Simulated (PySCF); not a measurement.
# One shape, several levels: [GeH5]− (SMILES [H][Ge-]([H])([H])([H])[H])

Aim: a comparison of 6 runs (M06-2X/STO-6G, PBE0/STO-6G, UPBE0/STO-6G, wB97X-V/STO-6G, UMP2/STO-6G, NEVPT2(2,2)/STO-6G) of [GeH5]−. Input form: a Python script.

Program for the calculation: PySCF 2.14.0.

1 further run of the same task is left out (set aside as unsound or not needed).

### Step 1. The structure to begin with

[GeH5]− has 6 atoms, charge -1, and is taken as a singlet. SMILES: `[H][Ge-]([H])([H])([H])[H]`. The Ge1–H5 distance was set to 2.725 Å, away from the relaxed value. At this shape a bond of the SMILES string is far longer than usual.

Bond lengths: Ge1–H2 1.762 Å, Ge1–H3 1.782 Å, Ge1–H4 1.515 Å, Ge1–H6 1.514 Å. Angles: H2–Ge1–H3 179.8°, H2–Ge1–H4 90.4°, H2–Ge1–H6 90.3°, H3–Ge1–H4 89.6°, H3–Ge1–H6 89.8°, H4–Ge1–H6 120.0°.

### Step 2. The energy at M06-2X/STO-6G (run 1)

Contents of run.py:

```python
from pyscf import gto, dft

mol = gto.M(
    atom='''
Ge   0.613960  -1.045224   0.011822
H    0.590310  -1.049914   1.773922
H    0.635790  -1.034724  -1.769638
H    2.128690  -1.033184   0.020902
H   -0.767040   1.304120   0.000050
H   -0.132750  -2.361954  -0.010898
''',
    verbose=3,
    basis='sto-6g',
    max_memory=1860,
    charge=-1,
)

ks = dft.RKS(mol)
ks.xc = 'm06-2x'
ks.grids.level = 5
ks.conv_tol = 1e-10
ks.kernel()
if not ks.converged:
    ks = ks.newton().run(ks.mo_coeff, ks.mo_occ)

energy = ks.e_tot
print('Final energy', energy)
```

Launch:

```bash
$ OMP_NUM_THREADS=1 python run.py
```

The log of the run:

```text
converged SCF energy = -2068.17393130337
Final energy -2068.1739313033722
```

Run time: 6 s. Hardware: 1 thread of Arm Neoverse V1, shared host; peak memory 0.22 GiB.

### Step 3. The energy at PBE0/STO-6G (run 2)

Contents of input.py:

```python
from pyscf import gto, dft

molecule = gto.M(
    atom=[
    ('Ge', (0.613960, -1.045224, 0.011822)),
    ('H', (0.590310, -1.049914, 1.773922)),
    ('H', (0.635790, -1.034724, -1.769638)),
    ('H', (2.128690, -1.033184, 0.020902)),
    ('H', (-0.767040, 1.304120, 0.000050)),
    ('H', (-0.132750, -2.361954, -0.010898)),
],
    spin=0,
    basis='sto-6g',
    charge=-1,
    max_memory=1860,
    verbose=3,
)

mf = dft.RKS(molecule)
mf.xc = 'pbe0'
mf.grids.level = 5
mf.conv_tol = 1e-10
mf.kernel()
if not mf.converged:
    mf = mf.newton().run(mf.mo_coeff, mf.mo_occ)

e_final = mf.e_tot
print(f'total energy: {e_final:.8f} hartree')
```

Launch:

```bash
$ OMP_NUM_THREADS=1 python input.py
```

The log of the run:

```text
converged SCF energy = -2068.04477332561
total energy: -2068.04477333 hartree
```

Run time: 5.4 s. Hardware: 1 thread of Arm Neoverse V1, shared host; peak memory 0.21 GiB.

Runs 3 to 5 aren't shown in full; the table further down has their settings and results.

### Step 4. A single-point energy at NEVPT2(2,2)/STO-6G (run 6)

Contents of input.py:

```python
import numpy
from pyscf import gto, scf, mp, mcscf, mrpt

mol = gto.Mole()
mol.atom = '''
Ge     0.613960    -1.045224     0.011822
H      0.590310    -1.049914     1.773922
H      0.635790    -1.034724    -1.769638
H      2.128690    -1.033184     0.020902
H     -0.767040     1.304120     0.000050
H     -0.132750    -2.361954    -0.010898
'''
mol.max_memory = 1860
mol.basis = 'sto-6g'
mol.verbose = 4
mol.charge = -1
mol.spin = 0
mol.build()

myscf = scf.RHF(mol)
myscf.conv_tol = 1e-10
myscf.kernel()
if not myscf.converged:
    myscf = myscf.newton().run(myscf.mo_coeff, myscf.mo_occ)

pt = mp.MP2(scf.addons.convert_to_uhf(myscf)).run()
noons, natorbs = mcscf.addons.make_natural_orbitals(pt)
print('natural occupations', numpy.round(noons[:40], 4))
cas = mcscf.CASSCF(myscf, 2, 2)
cas.fix_spin_(ss=0.0)
cas.natorb = True
cas.kernel(natorbs)
e_pt2 = mrpt.NEVPT(cas).kernel()
e_final = cas.e_tot + e_pt2
print(f'total energy: {e_final:.8f} hartree')
```

Launch:

```bash
$ OMP_NUM_THREADS=1 python input.py
```

The log of the run:

```text
PySCF version 2.14.0

[... 58 lines left out ...]
converged SCF energy = -2066.74362854167
[... 33 lines left out ...]
sorting_mo_energy = False
[... 20 lines left out ...]
1-step CASSCF converged in   3 macro ( 27 JK   8 micro) steps
[... 2 lines left out ...]
Natural orbital (expansion on meta-Lowdin AOs) in CAS space
[... 8 lines left out ...]
CASSCF energy = -2066.80109744943
[... 2 lines left out ...]
******** <class 'pyscf.mrpt.nevpt2.NEVPT'> ********
NEVPT2 (1e+1e, 2o), ncore = 18, nvir = 3
root = 0
Natural occ [1.69354518 0.30645482]
Natural orbital (expansion on meta-Lowdin AOs) in CAS space
               #1        #2
0 Ge 1s         -0.00016   0.00023
0 Ge 2s          0.00148  -0.00305
0 Ge 3s         -0.00184   0.00380
[... 19 lines of this table left out ...]
5 H 1s           0.05514  -0.02498
<CAS-nat-orb|mo-hf>  19     19       0.96553137
<CAS-nat-orb|mo-hf>  20     20      -0.99097449
Sr    (-1)',   E = 0.00000000001773
Si    (+1)',   E = -0.00000000002928
Sijrs (0)  ,   E = -0.02909844371976
Sijr  (+1) ,   E = -0.00879255605348
Srsi  (-1) ,   E = -0.00263980578363
Srs   (-2) ,   E = -0.00006236722295
Sij   (+2) ,   E = -0.00122883284493
Sir   (0)' ,   E = -0.00565096669432
Nevpt2 Energy = -0.047472972330627
total energy: -2066.84857042 hartree
```

Run time: 1.5 s. Hardware: 1 thread of Arm Neoverse V1, shared host; peak memory 0.12 GiB.

### Step 5. Overview of the runs

```csv
run,level,follow instability,nlc grid,energy (Eh),HOMO energy (eV),LUMO energy (eV),HOMO–LUMO gap (eV),wall time
1,M06-2X/STO-6G,–,–,-2068.173931,3.92,9.55,5.63,6 s
2,PBE0/STO-6G,–,–,-2068.044773,5.08,8.82,3.75,5.4 s
3,UPBE0/STO-6G,yes,–,-2068.051699,5.41,9.31,3.89,35 s
4,wB97X-V/STO-6G,–,1,-2068.110206,3.07,10.84,7.77,27 s
5,UMP2/STO-6G,yes,–,-2066.830530,3.01,13.84,10.83,1.4 s
6,"NEVPT2(2,2)/STO-6G",–,–,-2066.848570,2.65,11.86,9.22,1.5 s
```

### Step 6. Results

| quantity | value |
| --- | --- |
| run 6: total energy | -2066.84857 Eh |
| run 6: HOMO energy (Hartree–Fock orbitals) | 2.65 eV |
| run 6: LUMO energy (Hartree–Fock orbitals) | 11.86 eV |
| run 6: HOMO–LUMO gap (to an unbound level, set by the basis) | 9.22 eV |

Over runs 1, 2, 3, 4 the HOMO–LUMO gap runs from 3.75 eV (PBE0/STO-6G) to 7.77 eV (wB97X-V/STO-6G). The empty levels of an anion lie above zero and hang on the basis. Totals of different functionals can't be ranked against each other. In runs 1, 2, 3, 4, 5, 6 the HOMO lies above zero, so the outermost electron may be held by the basis alone. In runs 1, 2, 3, 4, 5, 6 the basis is minimal, so the values are rough. Spin contamination of the reference: run 5 ⟨S²⟩ = 0.84, run 3 ⟨S²⟩ = 0.49. Where it is this large, the reference is a mixture of spin states, and values that rest on it are in doubt. All runs together took 77 s, the longest 35 s.
